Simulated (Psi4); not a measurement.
# DLPNO-MP2/cc-pVDZ (density fitting with def2-universal-jkfit, density fitting for correlation, pno convergence loose, sweep point 1) run of GaHClOF (SMILES [OH][Ga]([F])[Cl])

What is the energy change on altering one bond length of GaHClOF at DLPNO-MP2/cc-pVDZ (density fitting with def2-universal-jkfit, density fitting for correlation, pno convergence loose, sweep point 1)? 

Program for the calculation: Psi4 1.11.

### 1 The structure to begin with

The species is GaHClOF (5 atoms), meant as a singlet with charge 0. SMILES: `[OH][Ga]([F])[Cl]`. The shape is that of a PBE0-D4/def2-TZVP optimisation. This is one conformer, not always the lowest.

Bond lengths: O1–Ga2 1.761 Å, Ga2–F3 1.733 Å, Ga2–Cl4 2.115 Å, O1–H5 0.961 Å. Angles: O1–Ga2–F3 117.4°, O1–Ga2–Cl4 124.1°, F3–Ga2–Cl4 118.5°, Ga2–O1–H5 113.2°.

### 2 A single-point energy at DLPNO-MP2/cc-pVDZ (density fitting with def2-universal-jkfit, density fitting for correlation, pno convergence loose, sweep point 1)

calc.dat reads:

```
memory 1600 MB

molecule geom {
  O     -0.77743333    -2.29204882     1.07223060
  Ga     0.04667624     0.36660687    -0.75059922
  F     -0.64590839     0.27155364    -3.94914966
  Cl     1.81470400     3.63413231     0.72244230
  H     -0.34393015    -2.11913888     2.82665234
  units au
  symmetry c1
}

set {
  basis           cc-pVDZ
  puream          true
  scf_type        df
  num_frozen_docc 16
  pno_convergence loose
  df_basis_scf    def2-universal-jkfit
}

E = energy("dlpno-mp2")
```

On the command line:

```
$ psi4 -i calc.dat -o calc.out -n 1
```

calc.out:

```text
[...]
  Running in c1 symmetry.
[...]
  Nuclear repulsion =  365.182967566206628
[...]
  Multiplicity = 1
[...]
  Nalpha       = 33
  Nbeta        = 33
[...]
    Number of basis functions: 78
[...]
   @DF-RHF iter   1: -2557.25405153144629   -4.52754e+00   1.27782e-02 ADIIS/DIIS
[...]
    Orbital Energies [Eh]
    ---------------------
    Doubly Occupied:
       1A   -378.945789     2A   -104.845558     3A    -48.289716
       4A    -42.621054     5A    -42.617820     6A    -42.616985
       7A    -26.266364     8A    -20.582350     9A    -10.573117
      10A     -8.040135    11A     -8.037702    12A     -8.037551
      13A     -6.501603    14A     -4.597787    15A     -4.593997
      16A     -4.592280    17A     -1.547705    18A     -1.365677
      19A     -1.305899    20A     -1.300575    21A     -1.299405
      22A     -1.291265    23A     -1.267722    24A     -1.096598
      25A     -0.708244    26A     -0.648900    27A     -0.618422
      28A     -0.615011    29A     -0.582803    30A     -0.524832
      31A     -0.519480    32A     -0.487468    33A     -0.482843
[...]
  @DF-RHF Final Energy: -2557.74278938209818
   => Energetics <=
    Nuclear Repulsion Energy =            365.1829675662066279
    One-Electron Energy =               -4291.0062019927754591
    Two-Electron Energy =                1368.0804450444704798
    Total Energy =                      -2557.7427893820986355
[...]
 Multipole Moments:
 ------------------------------------------------------------------------------------
     Multipole            Electronic (a.u.)      Nuclear  (a.u.)        Total (a.u.)
 ------------------------------------------------------------------------------------
 L = 1.  Multiply by 2.5417464519 to convert [e a0] to [Debye]
 Dipole X            :         -0.0877977            0.2836878            0.1958901
 Dipole Y            :          0.8732008           -0.8726150            0.0005857
 Dipole Z            :         -2.3604945            3.3256906            0.9651962
 Magnitude           :                                                    0.9848741
[...]
  @LMP2 iter   6:  -0.590961944810 -5.287e-09  2.145e-07
[...]
```

It took 6 s on 1 thread of AMD EPYC 7R43 (Zen 3), shared host; peak memory 0.3 GiB.

### 3 The distorted shape, same level

input.in reads:

```
memory 1600 mb

molecule geom {
  0 1
  O     -1.18947677    -3.62134075     1.98362095
  Ga     0.04667624     0.36660687    -0.75059922
  F     -0.64590839     0.27155364    -3.94914966
  Cl     1.81470400     3.63413231     0.72244230
  H     -0.75597360    -3.44843081     3.73804268
  units bohr
  symmetry c1
}

set puream true
set scf_type df
set num_frozen_docc 16
set pno_convergence loose
set df_basis_scf def2-universal-jkfit

e, wfn = energy("dlpno-mp2/cc-pVDZ", return_wfn=True)
```

On the command line:

```
$ psi4 -i input.in -o input.out -n 1
```

input.out:

```text
[...]
  Running in c1 symmetry.
[...]
  Nuclear repulsion =  331.197986032377230
[...]
  Multiplicity = 1
[...]
  Nalpha       = 33
  Nbeta        = 33
[...]
    Number of basis functions: 78
[...]
   @DF-RHF iter   1: -2557.06361605728034   -5.05253e+00   1.32636e-02 DIIS/ADIIS
[...]
    Orbital Energies [Eh]
    ---------------------
    Doubly Occupied:
       1A   -379.011414     2A   -104.872863     3A    -48.352089
       4A    -42.683219     5A    -42.681010     6A    -42.679845
       7A    -26.299336     8A    -20.540058     9A    -10.599952
      10A     -8.066975    11A     -8.064323    12A     -8.064128
      13A     -6.555577    14A     -4.651350    15A     -4.647201
      16A     -4.645383    17A     -1.578514    18A     -1.356920
      19A     -1.352380    20A     -1.350740    21A     -1.348634
      22A     -1.340352    23A     -1.231036    24A     -1.120821
      25A     -0.696452    26A     -0.649570    27A     -0.646451
      28A     -0.583312    29A     -0.575386    30A     -0.512229
      31A     -0.510636    32A     -0.447320    33A     -0.396649
[...]
  @DF-RHF Final Energy: -2557.60805369808349
   => Energetics <=
    Nuclear Repulsion Energy =            331.1979860323772300
    One-Electron Energy =               -4221.3878300502783532
    Two-Electron Energy =                1332.5817903198178556
    Total Energy =                      -2557.6080536980834950
[...]
 Multipole Moments:
 ------------------------------------------------------------------------------------
     Multipole            Electronic (a.u.)      Nuclear  (a.u.)        Total (a.u.)
 ------------------------------------------------------------------------------------
 L = 1.  Multiply by 2.5417464519 to convert [e a0] to [Debye]
 Dipole X            :          0.5743395           -0.1194716            0.4548679
 Dipole Y            :          3.0012761           -2.1732463            0.8280298
 Dipole Z            :         -3.8076550            4.2174307            0.4097756
 Magnitude           :                                                    1.0297836
[...]
  @LMP2 iter   6:  -0.610535657282 -3.979e-08  4.247e-07
[...]
```

It took 6 s on 1 thread of AMD EPYC 7R43 (Zen 3), shared host; peak memory 0.31 GiB.

### 4 What came out

Level: DLPNO-MP2/cc-pVDZ (density fitting with def2-universal-jkfit, density fitting for correlation, pno convergence loose, sweep point 1), 16 core orbitals frozen.

```
                                                          quantity           value
                                         first shape: total energy  -2558.33375 Eh
                  first shape: HOMO energy (Hartree–Fock orbitals)       -13.14 eV
                  first shape: LUMO energy (Hartree–Fock orbitals)         1.95 eV
                first shape: HOMO–LUMO gap (Hartree–Fock orbitals)        15.09 eV
         first shape: correlation energy (16 core orbitals frozen)      -591.0 mEh
                                     distorted shape: total energy  -2558.21859 Eh
              distorted shape: HOMO energy (Hartree–Fock orbitals)       -10.79 eV
              distorted shape: LUMO energy (Hartree–Fock orbitals)        -0.56 eV
            distorted shape: HOMO–LUMO gap (Hartree–Fock orbitals)        10.24 eV
     distorted shape: correlation energy (16 core orbitals frozen)      -610.5 mEh
energy change with the O1–Ga2 bond stretched from 1.761 to 2.641 Å        3.134 eV
```

What this shows: With the O1–Ga2 bond stretched from 1.761 to 2.641 Å the energy rises by 3.13 eV (302 kJ/mol). The first shape isn't relaxed at this level, so the change isn't measured from a minimum.
